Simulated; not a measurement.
# CuSnF6: two electronic states of one cell

Aim: solve CuSnF6 (a strained cell with displaced atoms) from each of its saved states, at one geometry and mesh, and see which is lowest and how they differ.

All numbers below are computed with an electronic-structure code (DFT, PBE, with U_eff = 5.04 eV on Cu d, plane waves, PAW).

### 1 The structure

Cell: a = 5.018 Å, b = 5.020 Å, c = 5.235 Å, α = 62.70°, β = 89.77°, γ = 59.56°. First neighbours, in Å: F1: 1 Sn at 1.56, 1 Cu at 2.22; F2: 1 Sn at 1.69, 1 Cu at 2.25; F3: 1 Sn at 2.13, 1 Cu at 2.14; F4: 1 Sn at 1.86, 1 Cu at 2.44; F5: 1 Sn at 1.98; F6: 1 Sn at 1.78; Cu7: 6 F at 2.14 to 2.51; Sn8: 6 F at 1.56 to 2.13.

Structure file:

```
F Cu Sn
1.0
     2.49141    4.35526   -0.00121
    -2.49343    4.35643   -0.05481
    -2.44462    1.42349    4.40539
F Cu Sn
6 1 1
Direct
  0.37513 0.58368 0.21136
  0.01235 0.17362 0.21552
  0.78538 0.76045 0.24254
  0.64609 0.40217 0.78834
  0.01507 0.79499 0.76139
  0.21112 0.21199 0.79585
  0.48138 0.02710 0.45248
  0.05204 0.97059 0.02094
```

The states: A, Cu7 up (collinear spin); B, no atom with a moment over 0.3 μB (no spin polarisation). Each run reads its own saved solution as saved_state.

### 2 Run from state A

Contents of input.yaml:

```yaml
crystal:
  lattice:
    - [2.49141, 4.355262, -0.001208]
    - [-2.493427, 4.356427, -0.054808]
    - [-2.444622, 1.423486, 4.405392]
  atoms:
    - { symbol: F, position: [0.375135, 0.583681, 0.211357] }
    - { symbol: F, position: [0.012354, 0.173618, 0.215524] }
    - { symbol: F, position: [0.785379, 0.760452, 0.242536] }
    - { symbol: F, position: [0.646087, 0.402169, 0.78834] }
    - { symbol: F, position: [0.015068, 0.794988, 0.761389] }
    - { symbol: F, position: [0.211117, 0.211994, 0.795854] }
    - { symbol: Cu, position: [0.481379, 0.027097, 0.452484], spin: 1.0 }
    - { symbol: Sn, position: [0.052039, 0.97059, 0.020941] }
kpoints:
  mp_grid: { grid: [4, 5, 4], shift: [0.0, 0.5, 0.5] }
magnetization:
  spin_polarized: true
scf:
  occupations: { method: fermi_dirac }
  lower_state_search: "off"
  max_iter: 200
hamiltonian:
  pseudopotentials: { kind: paw }
  xc: pbe
  hubbard:
    projectors: all-electron-ortho-atomic
    sites: [{ species: Cu, l: d, u_eff: 5.04 }]
basis:
  ecutwfc: 420
  fft_grid_basis: typed
output:
  forces: true
  stress: true
  eigenvalues: true
  bader: true
  populations: true
  elf: true
  write_potential: true
  volumetric_format: npy
  dos:
    e_range: [-12, 8]
    de: 0.05
    projected: { site_lists: { Cu: [Cu], F: [F], Sn: [Sn] } }
checkpoint:
  read: saved_state
```

### 4 State B: the run

input.yaml: that of step 2 with these lines changed.

```diff
@@ -12,3 +12,3 @@
     - { symbol: F, position: [0.211117, 0.211994, 0.795854] }
-    - { symbol: Cu, position: [0.481379, 0.027097, 0.452484], spin: 1.0 }
+    - { symbol: Cu, position: [0.481379, 0.027097, 0.452484] }
     - { symbol: Sn, position: [0.052039, 0.97059, 0.020941] }
@@ -17,3 +17,3 @@
 magnetization:
-  spin_polarized: true
+  spin_polarized: false
 scf:
```

(Steps that only read results are left out.)

**Question.** What will these runs give? Wanted: for each run, free energy; largest site moment; size of the net moment; gap; pressure; largest force.

As calculated:

```csv
state,free energy (meV/atom),largest site moment (μB),size of the net moment (μB/cell),gap (eV),pressure (GPa),largest force (eV/Å),SCF cycles
A,0.0,0.70,0.98,0.69,43.1,24.09,12
B,60.7,–,–,metal,44.6,23.74,13
```

State A lies lowest, 60.7 meV per atom under state B. They differ in kind: A is gapped, B is a metal. The atoms are far from rest (forces to 24.1 eV/Å), so order and character hold for this geometry alone. At the same volume their pressures differ by 1.5 GPa. Not all runs allow spin: where it is off, the gap in energy is mostly the cost of forbidding moments, not two ends of one search.

Caveats: an odd count of electrons without spin polarisation forces a partly filled band; atoms or cell far from equilibrium; the k mesh is coarse for a cell without a gap.

Timing: of two timed runs behind this (inputs of 8 atoms), the shorter took 1.8 min of wall time and the longer 2.6 min, on one thread (processor not recorded). The program was a development build.
